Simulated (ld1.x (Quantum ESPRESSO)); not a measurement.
# How the rcutus of the s waves shapes a PAW potential for Bi

One potential is built and tested. Then the rcutus of the s waves is changed, to learn what it costs or gains.

The numbers are computed with ld1.x (Quantum ESPRESSO) 7.5 (PBE, scalar-relativistic, spin-unpolarised reference atom).

## 1. Settings

Typed settings, in words:

```
element                 : bismuth (Bi, Z = 83)
type                    : PAW
frozen core             : [Xe] 4f14
valence charge          : 15
reference configuration : 5d10 6s1.75 6p3.25
partial waves           : 6s (bound): rcut 1.65, rcutus 2.30 bohr; 6s channel at 1.9 Ry: rcut 1.65, rcutus 2.30 bohr; 6p (bound): rcut 2.25, rcutus 2.55 bohr; 6p channel at 1.4 Ry: rcut 2.25, rcutus 2.55 bohr; 5d (bound): rcut 1.55, rcutus 1.75 bohr; 5d channel at -1.5 Ry: rcut 1.55, rcutus 1.75 bohr
local potential         : all-electron potential smoothed inside 1.85 bohr (lloc = -1)
core correction         : Bessel-smoothed model core inside 0.95 bohr
augmentation charge     : PSQ, inside the norm-conserving radii
```

An earlier all-electron run gives the scale for the radii.

All-electron outer shells of the reference configuration (PBE, scalar-relativistic, ld1.x):

```
shell  level (eV)  outermost node (bohr)  outermost maximum (bohr)
   4f     -153.04                      –                      0.34
   5p      -96.30                   0.48                      0.86
   5d      -27.50                   0.51                      1.03
   6s      -14.74                   0.98                      1.86
   6p       -4.74                   1.14                      2.44
```

## 2. The first potential

Bi.in

```
 &input
   title='Bi', zed=83., rel=1, dft='PBE', iswitch=3,
   config='[Xe] 4f14 5d10 6s1.75 6p3.25',
   nld=3, rlderiv=2.75, eminld=-4.0, emaxld=5.0, deld=0.02
 /
 &inputp
   pseudotype=3, lpaw=.true., tm=.true., lloc=-1, rcloc=1.85,
   nlcc=.true., new_core_ps=.true., rcore=0.95,
   which_augfun='PSQ', rmatch_augfun_nc=.true.,
   file_pseudopw='Bi.UPF', file_wfcaegen='ae.wfc', file_wfcncgen='nc.wfc', file_beta='beta', file_chi='chi', file_wfcusgen='us.wfc'
 /
6
6S  1  0   1.75   0.00  1.65  2.30  0.0
6S  1  0   0.00   1.90  1.65  2.30  0.0
6P  2  1   3.25   0.00  2.25  2.55  0.0
6P  2  1   0.00   1.40  2.25  2.55  0.0
5D  3  2  10.00   0.00  1.55  1.75  0.0
5D  3  2   0.00  -1.50  1.55  1.75  0.0
 &test
   configts(1)='5d10 6s1.75 6p3.25'
 /
```

On the command line:

```bash
$ ld1.x < Bi.in > Bi.out
```

Output in Bi.out (without the banner and most projector matrices):

```text
     Program LD1 v.7.5
     --------------------------- All-electron run ----------------------------

     Bi
     scalar relativistic calculation

     atomic number is 83.00
     dft =PBE   lsd =0 sic =0 latt =0  beta=0.20 tr2=1.0E-14
     Exchange-correlation= PBE
                           (   1   4   3   4   0   0   0)
     mesh =1283 r(mesh) = 100.09897 a.u. xmin = -7.00 dx = 0.01250
     1 Ry =  13.60569312 eV, c = 137.03599908

     n l     nl                  e(Ry)          e(Ha)          e(eV)
     1 0     1S 1( 2.00)     -6665.5408     -3332.7704    -90689.3030
     2 0     2S 1( 2.00)     -1197.6214      -598.8107    -16294.4690
     2 1     2P 1( 6.00)     -1024.1957      -512.0979    -13934.8930
     3 0     3S 1( 2.00)      -289.1174      -144.5587     -3933.6429
     3 1     3P 1( 6.00)      -239.5853      -119.7927     -3259.7247
     4 0     4S 1( 2.00)       -66.3881       -33.1941      -903.2567
     4 1     4P 1( 6.00)       -50.1639       -25.0819      -682.5140
     3 2     3D 1(10.00)      -189.9168       -94.9584     -2583.9499
     5 0     5S 1( 2.00)       -11.6303        -5.8151      -158.2383
     5 1     5P 1( 6.00)        -7.0782        -3.5391       -96.3032
     4 2     4D 1(10.00)       -31.6420       -15.8210      -430.5114
     4 3     4F 1(14.00)       -11.2485        -5.6243      -153.0440
     5 2     5D 1(10.00)        -2.0210        -1.0105       -27.4967
     6 0     6S 1( 1.75)        -1.0835        -0.5417       -14.7411
     6 1     6P 1( 3.25)        -0.3487        -0.1743        -4.7440

     final scf error:  3.2E-15 reached in  29 iterations

     Etot =  -43061.368674 Ry,  -21530.684337 Ha, -585879.767631 eV

     Ekin =   48864.350863 Ry,   24432.175431 Ha,  664833.362492 eV
     Encl = -107658.798689 Ry,  -53829.399344 Ha,-1464772.576950 eV
     Eh   =   16522.141110 Ry,    8261.070555 Ha,  224795.181679 eV
     Exc  =    -789.061958 Ry,    -394.530979 Ha,  -10735.734852 eV

     normalization and overlap integrals

     s(1S/1S) =  1.000000  <r> =   0.0158  <r2> =    0.0003  r(max) =   0.0096
     s(2S/2S) =  1.000000  <r> =   0.0665  <r2> =    0.0052  r(max) =   0.0561
     s(2P/2P) =  1.000000  <r> =   0.0605  <r2> =    0.0045  r(max) =   0.0471
     s(3S/3S) =  1.000000  <r> =   0.1716  <r2> =    0.0337  r(max) =   0.1582
     s(3P/3P) =  1.000000  <r> =   0.1737  <r2> =    0.0350  r(max) =   0.1582
     s(4S/4S) =  1.000000  <r> =   0.3770  <r2> =    0.1603  r(max) =   0.3565
     s(4P/4P) =  1.000000  <r> =   0.4026  <r2> =    0.1841  r(max) =   0.3748
     s(3D/3D) =  1.000000  <r> =   0.1575  <r2> =    0.0290  r(max) =   0.1295
     s(5S/5S) =  1.000000  <r> =   0.8308  <r2> =    0.7730  r(max) =   0.7739
     s(5P/5P) =  1.000000  <r> =   0.9480  <r2> =    1.0127  r(max) =   0.8553
     s(4D/4D) =  1.000000  <r> =   0.4225  <r2> =    0.2059  r(max) =   0.3795
     s(4F/4F) =  1.000000  <r> =   0.4410  <r2> =    0.2321  r(max) =   0.3434
     s(5D/5D) =  1.000000  <r> =   1.2332  <r2> =    1.7612  r(max) =   1.0316
     s(6S/6S) =  1.000000  <r> =   2.1657  <r2> =    5.3117  r(max) =   1.8564
     s(6P/6P) =  1.000000  <r> =   3.0337  <r2> =   10.6723  r(max) =   2.4441

     ------------------------ End of All-electron run ------------------------

     --------------------- Generating PAW atomic setup --------------------

      Generating local potential from pseudized AE potential:
      Matching radius rcloc =   1.8500

      Local pseudo, rcloc= 1.833 Estimated cut-off energy=     7.49 Ry

      Computing core charge for nlcc:

       r > 0.96 : true rho core
      Core charge pseudized with two Bessel functions
      Integrated core pseudo-charge :  18.81
      Wfc-us  6S rcutus= 2.296  Estimated cut-off energy=     9.16 Ry
      Wfc-us  6S rcutus= 2.296  Estimated cut-off energy=    17.11 Ry
      Wfc-us  6P rcutus= 2.537  Estimated cut-off energy=    11.71 Ry
      Wfc-us  6P rcutus= 2.537  Estimated cut-off energy=    16.12 Ry
      Wfc-us  5D rcutus= 1.744  Estimated cut-off energy=    39.30 Ry
      Wfc-us  5D rcutus= 1.744  Estimated cut-off energy=    43.34 Ry

     Required augmentation: PSQ   radius:    2.550000

     Q pseudized with Bessel functions
     Expected ecutrho=     967.6585 due to l1=  2   l2=  2

     Estimated PAW energy = -905.908072 Ryd

     The PAW screened D coefficients
     4.46855     3.75884     0.00000     0.00000     0.00000     0.00000
     3.75884     3.30562     0.00000     0.00000     0.00000     0.00000
     0.00000     0.00000     0.81191     0.91767     0.00000     0.00000
     0.00000     0.00000     0.91767     1.06324     0.00000     0.00000
     0.00000     0.00000     0.00000     0.00000    -1.86489    -1.02971
     0.00000     0.00000     0.00000     0.00000    -1.02971    -0.56832

     The PAW descreened D coefficients (US)
     1.42418     1.19176     0.00000     0.00000     0.00000     0.00000
     1.19176     1.08398     0.00000     0.00000     0.00000     0.00000
     0.00000     0.00000     0.54190     0.30982     0.00000     0.00000
     0.00000     0.00000     0.30982     0.08999     0.00000     0.00000
     0.00000     0.00000     0.00000     0.00000     3.03497     1.34795
     0.00000     0.00000     0.00000     0.00000     1.34795    -0.29464

     ------------------- End of pseudopotential generation -------------------

     [... the all-electron block is printed once more ...]


     Computing logarithmic derivative in   2.75228
     Computing logarithmic derivative in   2.75228
     Computing the partial wave expansion
     R is outside the sphere for l=    0 j= 0.00
     R is outside the sphere for l=    0 j= 0.00
     R is outside the sphere for l=    1 j= 0.00
     R is outside the sphere for l=    1 j= 0.00
     R is outside the sphere for l=    2 j= 0.00
     R is outside the sphere for l=    2 j= 0.00

     ---------------------- Testing the pseudopotential ----------------------

     Bi
     scalar relativistic calculation

     atomic number is 83.00   valence charge is 15.00
     dft = SLA  PW   PBX  PBC   lsd =0 sic =0 latt =0  beta=0.20 tr2=1.0E-14
     mesh =1283 r(mesh) = 100.09897 xmin = -7.00 dx = 0.01250

     n l     nl             e AE (Ry)        e PS (Ry)    De AE-PS (Ry)
     3 2     5D   1(10.00)       -2.02097       -2.02098        0.00001
     1 0     6S   1( 1.75)       -1.08345       -1.08345        0.00000
     2 1     6P   1( 3.25)       -0.34868       -0.34868        0.00000

     eps = 2.1E-15  iter =  9

     Etot =  -43061.368674 Ry,  -21530.684337 Ha, -585879.767631 eV
     Etotps =  -905.908105 Ry,    -452.954053 Ha,  -12325.507680 eV

     Ekin =     296.702276 Ry,     148.351138 Ha,    4036.840113 eV
     Encl =    -537.033714 Ry,    -268.516857 Ha,   -7306.715903 eV
     Ehrt =     123.485267 Ry,      61.742634 Ha,    1680.102652 eV
     Ecxc =    -789.061935 Ry,    -394.530968 Ha,  -10735.734543 eV
     (Ecc =     -47.998579 Ry,     -23.999290 Ha,    -653.053940 eV)

     ---------------------- End of pseudopotential test ----------------------
```

It took 2 s on 1 thread, shared host. This counts the later configuration tests of the new file too.

Partial waves on a coarse radial grid (AE all-electron, PS pseudo):

```csv
r (bohr),6s AE,6s PS,6p AE,6p PS
0.128,-0.1867,0.1130,-0.1272,0.0059
0.255,0.2232,0.2227,0.1366,0.0231
0.382,0.1297,0.3277,0.1329,0.0508
0.510,-0.2238,0.4267,-0.0822,0.0880
0.638,-0.3974,0.5169,-0.2461,0.1330
0.765,-0.3477,0.5964,-0.2895,0.1832
0.893,-0.1631,0.6653,-0.2357,0.2375
1.020,0.0657,0.7218,-0.1267,0.2928
1.148,0.2865,0.7666,0.0052,0.3480
1.275,0.4693,0.7991,0.1363,0.4006
1.402,0.6075,0.8200,0.2558,0.4495
1.530,0.7032,0.8301,0.3593,0.4939
1.658,0.7610,0.8302,0.4442,0.5328
1.785,0.7876,0.8211,0.5106,0.5655
1.912,0.7906,0.8040,0.5609,0.5920
2.040,0.7758,0.7795,0.5972,0.6127
2.168,0.7481,0.7485,0.6212,0.6275
2.295,0.7119,0.7119,0.6347,0.6365
2.422,0.6703,0.6703,0.6398,0.6400
2.550,0.6252,0.6252,0.6378,0.6378
2.678,0.5789,0.5789,0.6302,0.6302
2.805,0.5331,0.5331,0.6181,0.6181
2.932,0.4884,0.4884,0.6025,0.6025
3.060,0.4451,0.4451,0.5842,0.5842
3.188,0.4041,0.4041,0.5638,0.5638
3.315,0.3660,0.3660,0.5422,0.5422
```

## 3. Transferability test

Bi.test.in

```
 &input
   title='Bi', zed=83., rel=1, dft='PBE', iswitch=2,
   config='[Xe] 4f14 5d10 6s1.75 6p3.25'
 /
 &test
   file_pseudo='Bi.UPF', nconf=8,
   configts(1)='5d10 6s1.75 6p3.25',
   configts(2)='5d10 6s2 6p3',
   configts(3)='5d10 6s2 6p2',
   configts(4)='5d10 6s2 6p1',
   configts(5)='5d10 6s1 6p0',
   configts(6)='5d9 6s2 6p3',
   configts(7)='5d9 6s2 6p4',
   configts(8)='5d10 6s1 6p4'
 /
```

On the command line:

```bash
$ ld1.x < Bi.test.in > Bi.test.out
```

Bi.test.out, the pseudopotential blocks:

```text
     ---------------------- Testing the pseudopotential ----------------------

     Bi
     scalar relativistic calculation

     atomic number is 83.00   valence charge is 15.00
     dft =SLA  PW   PBX  PBC   lsd =0 sic =0 latt =0  beta=0.20 tr2=1.0E-14
     mesh =1283 r(mesh) = 100.09897 xmin = -7.00 dx = 0.01250

     n l     nl             e AE (Ry)        e PS (Ry)    De AE-PS (Ry)
     3 2     5D   1(10.00)       -2.02097       -2.02098        0.00001
     1 0     6S   1( 1.75)       -1.08345       -1.08345        0.00000
     2 1     6P   1( 3.25)       -0.34868       -0.34868        0.00000

     eps = 2.8E-15  iter =  9

     Etot =  -43061.368674 Ry,  -21530.684337 Ha, -585879.767632 eV
     Etotps =  -905.908105 Ry,    -452.954053 Ha,  -12325.507681 eV

     Ekin =     296.702276 Ry,     148.351138 Ha,    4036.840119 eV
     Encl =    -537.033714 Ry,    -268.516857 Ha,   -7306.715909 eV
     Ehrt =     123.485267 Ry,      61.742634 Ha,    1680.102653 eV
     Ecxc =    -789.061935 Ry,    -394.530968 Ha,  -10735.734543 eV
     (Ecc =     -47.998579 Ry,     -23.999290 Ha,    -653.053940 eV)

     ---------------------- End of pseudopotential test ----------------------

     ---------------------- Testing the pseudopotential ----------------------

     Bi
     scalar relativistic calculation

     atomic number is 83.00   valence charge is 15.00
     dft =SLA  PW   PBX  PBC   lsd =0 sic =0 latt =0  beta=0.20 tr2=1.0E-14
     mesh =1283 r(mesh) = 100.09897 xmin = -7.00 dx = 0.01250

     n l     nl             e AE (Ry)        e PS (Ry)    De AE-PS (Ry)
     3 2     5D   1(10.00)       -1.99050       -1.98801       -0.00249
     1 0     6S   1( 2.00)       -1.06401       -1.06386       -0.00015
     2 1     6P   1( 3.00)       -0.33594       -0.33595        0.00001

     eps = 7.6E-15  iter = 22

     Etot =  -43061.551493 Ry,  -21530.775746 Ha, -585882.255013 eV
     Etotps =  -906.090934 Ry,    -453.045467 Ha,  -12327.995184 eV
     dEtot_ae =      -0.182819 Ry
     dEtot_ps =      -0.182828 Ry,   Delta E=       0.000009 Ry

     Ekin =     297.395027 Ry,     148.697514 Ha,    4046.265477 eV
     Encl =    -538.267379 Ry,    -269.133689 Ha,   -7323.500772 eV
     Ehrt =     123.902472 Ry,      61.951236 Ha,    1685.779014 eV
     Ecxc =    -789.121054 Ry,    -394.560527 Ha,  -10736.538903 eV
     (Ecc =     -47.998579 Ry,     -23.999290 Ha,    -653.053940 eV)

     ---------------------- End of pseudopotential test ----------------------

     ---------------------- Testing the pseudopotential ----------------------

     Bi
     scalar relativistic calculation

     atomic number is 83.00   valence charge is 15.00
     dft =SLA  PW   PBX  PBC   lsd =0 sic =0 latt =0  beta=0.20 tr2=1.0E-14
     mesh =1283 r(mesh) = 100.09897 xmin = -7.00 dx = 0.01250

     n l     nl             e AE (Ry)        e PS (Ry)    De AE-PS (Ry)
     3 2     5D   1(10.00)       -2.58649       -2.58355       -0.00294
     1 0     6S   1( 2.00)       -1.62502       -1.62480       -0.00022
     2 1     6P   1( 2.00)       -0.84073       -0.84072       -0.00001

     eps = 7.4E-15  iter = 33

     Etot =  -43060.969920 Ry,  -21530.484960 Ha, -585874.342311 eV
     Etotps =  -905.509086 Ry,    -452.754543 Ha,  -12320.078749 eV
     dEtot_ae =       0.398754 Ry
     dEtot_ps =       0.399019 Ry,   Delta E=      -0.000265 Ry

     Ekin =     296.886714 Ry,     148.443357 Ha,    4039.349524 eV
     Encl =    -529.149524 Ry,    -264.574762 Ha,   -7199.446035 eV
     Ehrt =     115.428811 Ry,      57.714406 Ha,    1570.488985 eV
     Ecxc =    -788.675088 Ry,    -394.337544 Ha,  -10730.471223 eV
     (Ecc =     -47.998579 Ry,     -23.999290 Ha,    -653.053940 eV)

     ---------------------- End of pseudopotential test ----------------------
```

5 tests gave no usable energy difference (5d10 6s2 6p1; 5d10 6s1 6p0; 5d9 6s2 6p3; 5d9 6s2 6p4; others); the test run stopped with "negative rho".

Energies count from the reference configuration 5d10 6s1.75 6p3.25; the error is all-electron less pseudo. The frozen-core shift comes from a second all-electron run, not shown, with the core orbitals held at their reference shape; it is that run's ΔE less the relaxed one.

| valence configuration | charge | ΔE all-electron (eV) | error AE − PS (meV) | frozen-core shift (meV) |
| --- | --- | --- | --- | --- |
| 5d10 6s2 6p3 | 0 | -2.487 | +0.1 | -0.3 |
| 5d10 6s2 6p2 | +1 | 5.425 | -3.6 | +2.9 |

## 4. Scattering by logarithmic derivatives

Taken from the files of the generation run. The phase is arctan(r·u′/u) with u = r·R, unwrapped, with energies in Ry. A pole is an energy at which the radial function vanishes at the test radius. The pseudo phase is shifted by a multiple of π to meet the all-electron one at the reference energy. Levels narrower than the energy grid can be missing from the poles. The last column is the largest difference on the grid between −1 and +1 Ry.

| channel | radius (bohr) | reference (Ry) | poles AE | poles PS | window around the reference with phases within 0.05 rad (Ry) | largest difference near zero (rad) |
| --- | --- | --- | --- | --- | --- | --- |
| s | 2.75 | -1.08 | -0.21 | -0.21 | the whole range | 0.001 |
| p | 2.75 | -0.35 | 1.39 | 1.39, 3.94 | below 3.5 | 0.000 |
| d | 2.75 | -2.02 | -1.95, 3.96 | -1.95, 3.95 | the whole range | 0.002 |

Phases (rad) along the scan:

```csv
E (Ry),d AE,d PS,p AE,p PS
-4.00,1.381,1.381,1.366,1.366
-3.52,1.365,1.365,1.348,1.348
-3.04,1.341,1.341,1.324,1.324
-2.56,1.292,1.292,1.291,1.291
-2.08,-0.269,-0.270,1.241,1.241
-1.60,-1.760,-1.760,1.155,1.155
-1.12,-1.828,-1.828,0.972,0.971
-0.64,-1.890,-1.890,0.398,0.397
-0.16,-1.978,-1.978,-0.824,-0.824
0.32,-2.140,-2.141,-1.302,-1.302
0.80,-2.530,-2.532,-1.468,-1.468
1.28,-3.471,-3.475,-1.555,-1.555
1.76,-4.179,-4.181,-1.615,-1.615
2.24,-4.442,-4.443,-1.665,-1.665
2.72,-4.565,-4.566,-1.715,-1.718
3.20,-4.638,-4.638,-1.776,-1.792
3.68,-4.688,-4.689,-1.865,-2.074
4.16,-4.728,-4.729,-2.029,-4.927
4.64,-4.764,-4.764,-2.445,-5.176
```

## 5. Cutoff and ghost test in a Bessel basis

This step uses the generator's waves and projectors in a separate script. Basis: spherical Bessel functions vanishing at 20 bohr, q² up to the cutoff; potential fixed at the reference.

All-electron valence levels (Ry): 6s -1.0835, 6p -0.3487, 5d -2.0210. The lowest levels of each channel (Ry) by cutoff; the last column sums, over occupied levels, occupation times the distance from the level at 400 Ry. A positive value at high cutoff is not a bound level.

```csv
cutoff (Ry),s #1,p #1,d #1,f #1,Σ f·Δε (mRy)
8,-1.0833,-0.3484,-0.4794,0.1077,15417.4
12,-1.0834,-0.3486,-1.1119,0.1077,9091.4
21,-1.0835,-0.3487,-1.8845,0.1077,1365.5
30,-1.0835,-0.3487,-2.0093,0.1077,117.4
40,-1.0835,-0.3487,-2.0200,0.1077,10.2
45,-1.0835,-0.3487,-2.0201,0.1077,9.4
50,-1.0835,-0.3487,-2.0205,0.1077,5.0
70,-1.0835,-0.3487,-2.0209,0.1077,1.0
90,-1.0835,-0.3487,-2.0210,0.1077,0.3
400,-1.0835,-0.3487,-2.0210,0.1077,0.0
```

The sum stays within 10 mRy from 45 Ry and within 1 mRy from 70 Ry. The sum leaves out empty levels, which can need more. Ghost test: no level below the all-electron spectrum of its channel (s, p, d, f tested).

(Part 1 of 2 ends here.)
